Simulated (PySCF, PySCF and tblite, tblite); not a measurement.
# C4H12GeSi: a path driven as ring inversion, and NMR exchange, part 2 of 2

PySCF and tblite. Atoms count from 0. The steps go on from the part before.

## 14. Shieldings, saddle of leg 2: PBE0/pcSseg-1

What the job is given:

```
{"job": {"kind": "nmr", "xc": "PBE0", "basis": "pcSseg-1", "pop": false}, "charge": 0, "multiplicity": 1}
C     -0.479025    -1.612682    -0.047410
C      0.975219    -1.257942     0.319384
Si     1.648368     0.440710    -0.221382
C      0.502272     1.785671     0.478925
Ge    -1.359817     1.165421     0.237847
C     -1.269634    -0.527103    -0.777628
H     -1.024500    -1.867448     0.865728
H     -0.479069    -2.510810    -0.672240
H      1.640302    -2.024769    -0.079890
H      1.086522    -1.312099     1.404578
H      3.004200     0.595551     0.324843
H      1.712255     0.546915    -1.686354
H      0.709443     1.953493     1.533332
H      0.668431     2.731135    -0.031434
H     -2.211892     2.180433    -0.489050
H     -2.041274     0.945378     1.568433
H     -0.808966    -0.324445    -1.746630
H     -2.272836    -0.907409    -0.981050
```

The program printed:

```text
coarse grid: 64216 points
cycle   1  E = -2525.2252634307  dE = -3.065e-01  |g| = 9.467e-01  |ddm| = 3.828e+00
cycle   2  E = -2525.1767782535  dE =  4.849e-02  |g| = 1.006e+00  |ddm| = 1.118e+00
cycle   3  E = -2525.3145033174  dE = -1.377e-01  |g| = 1.004e-01  |ddm| = 7.350e-01
cycle   4  E = -2525.3166759735  dE = -2.173e-03  |g| = 3.611e-02  |ddm| = 1.222e-01
cycle   5  E = -2525.3169578524  dE = -2.819e-04  |g| = 5.095e-03  |ddm| = 3.503e-02
cycle   6  E = -2525.3169626840  dE = -4.832e-06  |g| = 1.078e-03  |ddm| = 5.799e-03
final grid: 134264 points
cycle   7  E = -2525.3169140469  dE = -1.076e-07  |g| = 1.059e-03  |ddm| = 3.220e-03
cycle   8  E = -2525.3169140180  dE =  2.894e-08  |g| = 1.166e-03  |ddm| = 2.316e-03
cycle   9  E = -2525.3169143179  dE = -2.999e-07  |g| = 1.379e-04  |ddm| = 1.144e-03
cycle  10  E = -2525.3169143228  dE = -4.839e-09  |g| = 1.814e-05  |ddm| = 1.561e-04
cycle  11  E = -2525.3169143229  dE = -7.276e-11  |g| = 3.137e-06  |ddm| = 1.675e-05
converged SCF energy = -2525.3169143229

GIAO shielding tensors (ppm)
atom      isotropic    diamagn.    paramagn.     s11        s22        s33       span
  0 C      165.221     243.722     -78.501    154.693    169.392    171.579     16.887
  1 C      179.863     251.824     -71.961    169.400    174.748    195.440     26.040
  2 Si     400.133     879.280    -479.147    373.117    393.111    434.171     61.054
  3 C      201.523     254.730     -53.207    196.784    200.977    206.807     10.023
  4 Ge    1484.905    2755.112   -1270.208   1431.768   1448.499   1574.447    142.680
  5 C      175.236     250.921     -75.685    165.539    175.906    184.263     18.724
  6 H       29.848      30.503      -0.655     24.920     28.652     35.973     11.052
  7 H       29.356      29.413      -0.057     22.683     28.426     36.960     14.277
  8 H       30.656      29.980       0.676     24.900     28.586     38.481     13.580
  9 H       30.737      31.188      -0.451     26.248     28.638     37.324     11.077
 10 H       27.457      28.623      -1.166     23.529     25.072     33.770     10.240
 11 H       27.308      29.316      -2.008     24.543     24.689     32.693      8.150
 12 H       31.666      30.645       1.021     25.994     28.383     40.621     14.627
 13 H       31.617      29.838       1.778     25.655     28.031     41.165     15.510
 14 H       27.587      29.321      -1.733     20.905     21.904     39.953     19.048
 15 H       27.759      29.806      -2.047     21.702     22.218     39.357     17.655
 16 H       30.595      31.547      -0.952     27.425     27.892     36.469      9.045
 17 H       30.839      30.312       0.528     25.020     28.437     39.060     14.040
```

Run time: 33 s. Hardware: 1 thread of Intel Xeon Platinum 8488C, shared host; peak memory 0.82 GiB.

Key values: HOMO -7.81 eV, LUMO 0.94 eV; dipole 0.49 D.

## 15. Single-point energy, saddle of leg 1: PBE0/pcSseg-1

What the job is given:

```
{"job": {"kind": "sp", "xc": "PBE0", "basis": "pcSseg-1", "pop": false}, "charge": 0, "multiplicity": 1}
C     -0.325223    -1.587249    -0.465238
C      0.792393    -1.204686     0.506580
Si     1.748904     0.359986    -0.002519
C      0.553490     1.839116     0.119292
Ge    -1.260171     1.127307     0.430545
C     -1.452581    -0.547831    -0.610977
H     -0.760607    -2.533901    -0.132349
H      0.122388    -1.775123    -1.444466
H      1.479452    -2.049617     0.584417
H      0.361679    -1.062597     1.501339
H      2.892223     0.547826     0.900672
H      2.221978     0.207700    -1.386499
H      0.844951     2.518470     0.916178
H      0.567534     2.412708    -0.805123
H     -2.340193     2.097214     0.001495
H     -1.499601     0.904634     1.904805
H     -1.536226    -0.247737    -1.658416
H     -2.410390    -1.006221    -0.359736
```

The program printed:

```text
coarse grid: 64216 points
cycle   1  E = -2525.2244596939  dE = -3.086e-01  |g| = 9.467e-01  |ddm| = 3.820e+00
cycle   2  E = -2525.1759643123  dE =  4.850e-02  |g| = 1.007e+00  |ddm| = 1.117e+00
cycle   3  E = -2525.3137849325  dE = -1.378e-01  |g| = 1.003e-01  |ddm| = 7.284e-01
cycle   4  E = -2525.3159453210  dE = -2.160e-03  |g| = 3.638e-02  |ddm| = 1.192e-01
cycle   5  E = -2525.3162329745  dE = -2.877e-04  |g| = 4.995e-03  |ddm| = 3.469e-02
cycle   6  E = -2525.3162376496  dE = -4.675e-06  |g| = 1.038e-03  |ddm| = 5.694e-03
final grid: 134264 points
cycle   7  E = -2525.3162509173  dE = -1.257e-07  |g| = 9.757e-04  |ddm| = 3.191e-03
cycle   8  E = -2525.3162509090  dE =  8.241e-09  |g| = 1.039e-03  |ddm| = 2.106e-03
cycle   9  E = -2525.3162511481  dE = -2.391e-07  |g| = 1.193e-04  |ddm| = 1.038e-03
cycle  10  E = -2525.3162511515  dE = -3.432e-09  |g| = 1.589e-05  |ddm| = 1.319e-04
cycle  11  E = -2525.3162511516  dE = -6.276e-11  |g| = 3.636e-06  |ddm| = 1.605e-05
converged SCF energy = -2525.3162511516
```

Wall time 16 s (1 thread of Intel Xeon Platinum 8488C, shared host); peak memory 0.73 GiB.

In short: HOMO -7.80 eV, LUMO 0.84 eV; dipole 0.45 D.

Single-point energy, minimum 1: PBE0/pcSseg-1:

What the job is given:

```
{"job": {"kind": "sp", "xc": "PBE0", "basis": "pcSseg-1", "pop": false}, "charge": 0, "multiplicity": 1}
C     -0.417372    -1.633397    -0.276980
C      0.833517    -1.190050     0.487883
Si     1.683980     0.370709    -0.193192
C      0.538919     1.817204     0.286742
Ge    -1.301379     1.102416     0.423068
C     -1.316782    -0.487803    -0.752410
H     -1.000267    -2.295608     0.369704
H     -0.113461    -2.223413    -1.146608
H      1.530026    -2.028551     0.529940
H      0.548490    -0.975118     1.522273
H      3.004973     0.529028     0.429701
H      1.838838     0.288160    -1.652424
H      0.851856     2.264989     1.226937
H      0.579140     2.603246    -0.464360
H     -2.339461     2.104868    -0.030233
H     -1.671060     0.768786     1.848564
H     -0.964220    -0.133127    -1.724967
H     -2.327929    -0.864656    -0.911593
```

The program printed:

```text
coarse grid: 64216 points
cycle   1  E = -2525.2249828274  dE = -2.985e-01  |g| = 9.479e-01  |ddm| = 3.822e+00
cycle   2  E = -2525.1747087492  dE =  5.027e-02  |g| = 1.011e+00  |ddm| = 1.126e+00
cycle   3  E = -2525.3149523236  dE = -1.402e-01  |g| = 1.014e-01  |ddm| = 7.376e-01
cycle   4  E = -2525.3171868516  dE = -2.235e-03  |g| = 3.731e-02  |ddm| = 1.231e-01
cycle   5  E = -2525.3174854991  dE = -2.986e-04  |g| = 4.989e-03  |ddm| = 3.579e-02
cycle   6  E = -2525.3174900407  dE = -4.542e-06  |g| = 1.128e-03  |ddm| = 5.746e-03
final grid: 134264 points
cycle   7  E = -2525.3175375453  dE = -1.597e-07  |g| = 1.079e-03  |ddm| = 3.606e-03
cycle   8  E = -2525.3175375333  dE =  1.194e-08  |g| = 1.155e-03  |ddm| = 2.364e-03
cycle   9  E = -2525.3175378287  dE = -2.953e-07  |g| = 1.328e-04  |ddm| = 1.146e-03
cycle  10  E = -2525.3175378329  dE = -4.256e-09  |g| = 1.663e-05  |ddm| = 1.467e-04
cycle  11  E = -2525.3175378330  dE = -5.366e-11  |g| = 4.475e-06  |ddm| = 1.718e-05
converged SCF energy = -2525.3175378330
```

Run time: 15 s. Hardware: 1 thread of Intel Xeon Platinum 8488C, shared host; peak memory 0.73 GiB.

In short: HOMO -7.91 eV, LUMO 0.80 eV; dipole 0.37 D.

## 16. Single-point energy, minimum 2: PBE0/pcSseg-1

What the job is given:

```
{"job": {"kind": "sp", "xc": "PBE0", "basis": "pcSseg-1", "pop": false}, "charge": 0, "multiplicity": 1}
C     -0.385018    -1.480655     0.290299
C      1.048817    -1.270487    -0.193415
Si     1.698600     0.522490    -0.064814
C      0.369261     1.611062     0.742218
Ge    -1.341345     1.244457    -0.164151
C     -1.411158    -0.704707    -0.532908
H     -0.463354    -1.190222     1.342230
H     -0.621046    -2.549093     0.235541
H      1.115629    -1.606350    -1.230172
H      1.703088    -1.928989     0.380972
H      2.918351     0.557453     0.756735
H      1.995160     1.041175    -1.407888
H      0.274900     1.366284     1.798791
H      0.636245     2.662638     0.680163
H     -1.459684     2.039465    -1.440699
H     -2.509766     1.688406     0.691038
H     -1.234610    -0.889597    -1.593964
H     -2.410512    -1.083609    -0.311414
```

The program printed:

```text
coarse grid: 64216 points
cycle   1  E = -2525.2290996809  dE = -3.031e-01  |g| = 9.467e-01  |ddm| = 3.816e+00
cycle   2  E = -2525.1800241612  dE =  4.908e-02  |g| = 1.008e+00  |ddm| = 1.108e+00
cycle   3  E = -2525.3179839918  dE = -1.380e-01  |g| = 1.019e-01  |ddm| = 7.297e-01
cycle   4  E = -2525.3202503854  dE = -2.266e-03  |g| = 3.659e-02  |ddm| = 1.223e-01
cycle   5  E = -2525.3205385671  dE = -2.882e-04  |g| = 5.289e-03  |ddm| = 3.448e-02
cycle   6  E = -2525.3205439768  dE = -5.410e-06  |g| = 1.008e-03  |ddm| = 6.047e-03
final grid: 134264 points
cycle   7  E = -2525.3205526891  dE = -1.227e-07  |g| = 9.794e-04  |ddm| = 3.280e-03
cycle   8  E = -2525.3205526498  dE =  3.933e-08  |g| = 1.110e-03  |ddm| = 2.161e-03
cycle   9  E = -2525.3205529270  dE = -2.772e-07  |g| = 1.322e-04  |ddm| = 1.076e-03
cycle  10  E = -2525.3205529313  dE = -4.347e-09  |g| = 1.915e-05  |ddm| = 1.544e-04
cycle  11  E = -2525.3205529314  dE = -8.185e-11  |g| = 3.598e-06  |ddm| = 1.875e-05
converged SCF energy = -2525.3205529314
```

It took 16 s on 1 thread of Intel Xeon Platinum 8488C, shared host; peak memory 0.73 GiB.

In short: HOMO -7.84 eV, LUMO 0.68 eV; dipole 0.84 D.

**Single-point energy, saddle of leg 3: PBE0/pcSseg-1**

What the job is given:

```
{"job": {"kind": "sp", "xc": "PBE0", "basis": "pcSseg-1", "pop": false}, "charge": 0, "multiplicity": 1}
C     -0.342324    -1.546520     0.224509
C      1.032232    -1.222661    -0.358615
Si     1.757849     0.449729     0.195910
C      0.420099     1.781692     0.454286
Ge    -1.392784     1.192148    -0.075146
C     -1.455209    -0.754209    -0.454272
H     -0.345481    -1.346630     1.300171
H     -0.545385    -2.615438     0.095570
H      0.965287    -1.266189    -1.447660
H      1.732721    -2.007308    -0.066138
H      2.453051     0.250271     1.478170
H      2.714363     0.902609    -0.824054
H      0.395375     2.064487     1.504871
H      0.681336     2.679938    -0.100183
H     -1.876982     1.960211    -1.283160
H     -2.374533     1.535841     1.023378
H     -1.396291    -0.913192    -1.533012
H     -2.423324    -1.144778    -0.134624
```

The program printed:

```text
coarse grid: 64216 points
cycle   1  E = -2525.2288561271  dE = -3.192e-01  |g| = 9.440e-01  |ddm| = 3.803e+00
cycle   2  E = -2525.1829338370  dE =  4.592e-02  |g| = 9.999e-01  |ddm| = 1.087e+00
cycle   3  E = -2525.3171372546  dE = -1.342e-01  |g| = 9.868e-02  |ddm| = 7.110e-01
cycle   4  E = -2525.3192032012  dE = -2.066e-03  |g| = 3.447e-02  |ddm| = 1.165e-01
cycle   5  E = -2525.3194632013  dE = -2.600e-04  |g| = 5.163e-03  |ddm| = 3.293e-02
cycle   6  E = -2525.3194683120  dE = -5.111e-06  |g| = 9.733e-04  |ddm| = 5.675e-03
final grid: 134264 points
cycle   7  E = -2525.3194963706  dE = -1.253e-07  |g| = 8.866e-04  |ddm| = 3.097e-03
cycle   8  E = -2525.3194963587  dE =  1.186e-08  |g| = 9.566e-04  |ddm| = 1.908e-03
cycle   9  E = -2525.3194965599  dE = -2.012e-07  |g| = 1.175e-04  |ddm| = 9.398e-04
cycle  10  E = -2525.3194965633  dE = -3.331e-09  |g| = 1.650e-05  |ddm| = 1.274e-04
cycle  11  E = -2525.3194965633  dE = -5.775e-11  |g| = 3.536e-06  |ddm| = 1.714e-05
converged SCF energy = -2525.3194965633
```

It took 15 s on 1 thread of Intel Xeon Platinum 8488C, shared host; peak memory 0.74 GiB.

Key values: HOMO -7.76 eV, LUMO 0.75 eV; dipole 0.60 D.

## 17. Kinetics and line shapes

What the job is given:

```
{"job": {"smiles": "C1C[SiH2][CH2][GeH2][CH2]1", "charge": 0, "mult": 1, "motion": "ring", "what": "6-membered ring", "atoms": [0, 1, 2, 3, 4, 5], "ring": [0, 1, 2, 3, 4, 5], "study": "path", "level": {"kind": "nmr", "xc": "PBE0", "basis": "pcSseg-1"}, "fields": [80, 90, 100], "first": 5, "seed": 934, "kind": "path"}, "charge": 0, "multiplicity": 1}
C     -0.360129    -1.493007    -0.546977
C      0.952132    -1.294193     0.211185
Si     1.726780     0.431859    -0.002907
C      0.479883     1.735034     0.592644
Ge    -1.274350     1.265197    -0.169765
C     -1.518576    -0.686202     0.034566
H     -0.626808    -2.555691    -0.524546
H     -0.217312    -1.219759    -1.596857
H      1.668325    -2.041907    -0.135039
H      0.781478    -1.501259     1.270089
H      2.960816     0.518035     0.791530
H      2.028752     0.648689    -1.425043
H      0.411247     1.717404     1.679113
H      0.791331     2.736149     0.305771
H     -1.330880     1.638770    -1.630145
H     -2.404571     2.025900     0.492024
H     -2.446703    -0.992943    -0.452102
H     -1.630173    -0.925759     1.094806
```

The program printed:

```text
stationary points (kcal/mol above the start)
  n  kind          group   xTB      DFT    lowest mode
  0  minimum      C1       0.00     0.00     106.7
  1  saddle       C1       4.33     4.83     -99.5
  2  intermediate C1       3.57     3.89      84.1
  3  saddle       C1       4.65     4.40    -110.0
  4  intermediate C1       1.60     2.11      31.3
  5  saddle       C1       2.51     2.97     -87.3
  6  minimum      C1       0.00     0.00     106.4

GFN2-xTB energies: T/K, barrier G, reaction G (kcal/mol), k forward, k back (1/s)
 150.00     4.64    -0.00   8.24e+05   8.21e+05
 200.00     4.72    -0.00   4.13e+07   4.11e+07
 250.00     4.81    -0.00   4.31e+08    4.3e+08
 298.15     4.91    -0.00   1.96e+09   1.95e+09
 350.00     5.04    -0.00   6.23e+09   6.22e+09
 400.00     5.17    -0.00   1.43e+10   1.43e+10
 500.00     5.47    -0.00   4.52e+10   4.51e+10

PBE0/pcSseg-1 + D3(BJ) energies: T/K, barrier G, reaction G (kcal/mol), k forward, k back (1/s)
 150.00     4.79    -0.00    5.2e+05   5.18e+05
 200.00     4.87    -0.00   2.91e+07    2.9e+07
 250.00     4.97    -0.00   3.24e+08   3.24e+08
 298.15     5.08    -0.00   1.53e+09   1.53e+09
 350.00     5.21    -0.00   5.03e+09   5.02e+09
 400.00     5.35    -0.00   1.18e+10   1.17e+10
 500.00     5.67    -0.00   3.83e+10   3.83e+10
```

Barriers by level (kcal/mol; entropies in cal/(mol K)). Zero-point and thermal terms come from xTB in every row. ΔG‡ leaves symmetry out; the rate counts equivalent paths (a factor of 2) and all 3 saddles; effective ΔG‡, where given, is the barrier that would give that rate by Eyring's equation alone:

| level | ΔE‡ | with zero-point | ΔH‡ | ΔS‡ | ΔG‡ (298 K) | ΔE of reaction | k at 298 K (1/s) | effective ΔG‡ |
| --- | --- | --- | --- | --- | --- | --- | --- | --- |
| GFN2-xTB | 4.65 | 4.56 | 4.18 | -2.5 | 4.91 | 0.00 | 2e+09 | 4.78 |
| PBE0/pcSseg-1 + D3(BJ) | 4.83 | 4.70 | 4.32 | -2.5 | 5.08 | 0.00 | 1.5e+09 | 4.92 |

Sites that the driver pairs across this motion, and where their lines would merge (no couplings; faster rotations, inversion at nitrogen or exchange between molecules can average them sooner):

| nucleus | sites: shielding (ppm) | proton frequency (MHz) | spread (Hz) | coalescence (K) | lines at 298 K |
| --- | --- | --- | --- | --- | --- |
| $^{1}$H | H6: 29.28; H7: 30.05 | 100 | 78 | 100 | 1 |
| $^{1}$H | H8: 30.74; H9: 31.13 | 100 | 39 | 97 | 1 |
| $^{1}$H | H16: 30.53; H17: 30.90 | 100 | 37 | 97 | 1 |
| $^{1}$H | H14: 27.76; H15: 27.49 | 100 | 27 | 96 | 1 |
| $^{1}$H | H10: 27.18; H11: 27.43 | 100 | 25 | 96 | 1 |
| $^{1}$H | H12: 31.70; H13: 31.73 | 100 | 3 | 88 | 1 |

## 18. Summary of results

What follows sums up all 2 parts.

| quantity | value |
| --- | --- |
| barrier (PBE0/pcSseg-1 + D3(BJ)) | ΔE‡ 4.8, ΔG‡(298 K) 5.1 kcal/mol |
| barrier (GFN2-xTB) | ΔE‡ 4.7 kcal/mol |
| rate at 298 K | 1.5e+09 s⁻¹ |
| end of the path | the start, renumbered or mirrored |
| coalescence of $^{1}$H H6 | 100 K at 100 MHz |

In words: The barrier is 4.8 kcal/mol at the DFT level (xTB: 4.7); with thermal terms and the count of paths the DFT value gives a rate of 1.5e+09 s⁻¹ at 298 K. An error of 1.4 kcal/mol changes that rate tenfold. The $^{1}$H lines of H6 and its partners, 78 Hz apart at 100 MHz, merge at 100 K, so by this path alone the exchange at 298 K is fast for them; other paths were not followed. It was not proven that each saddle links the two ends.
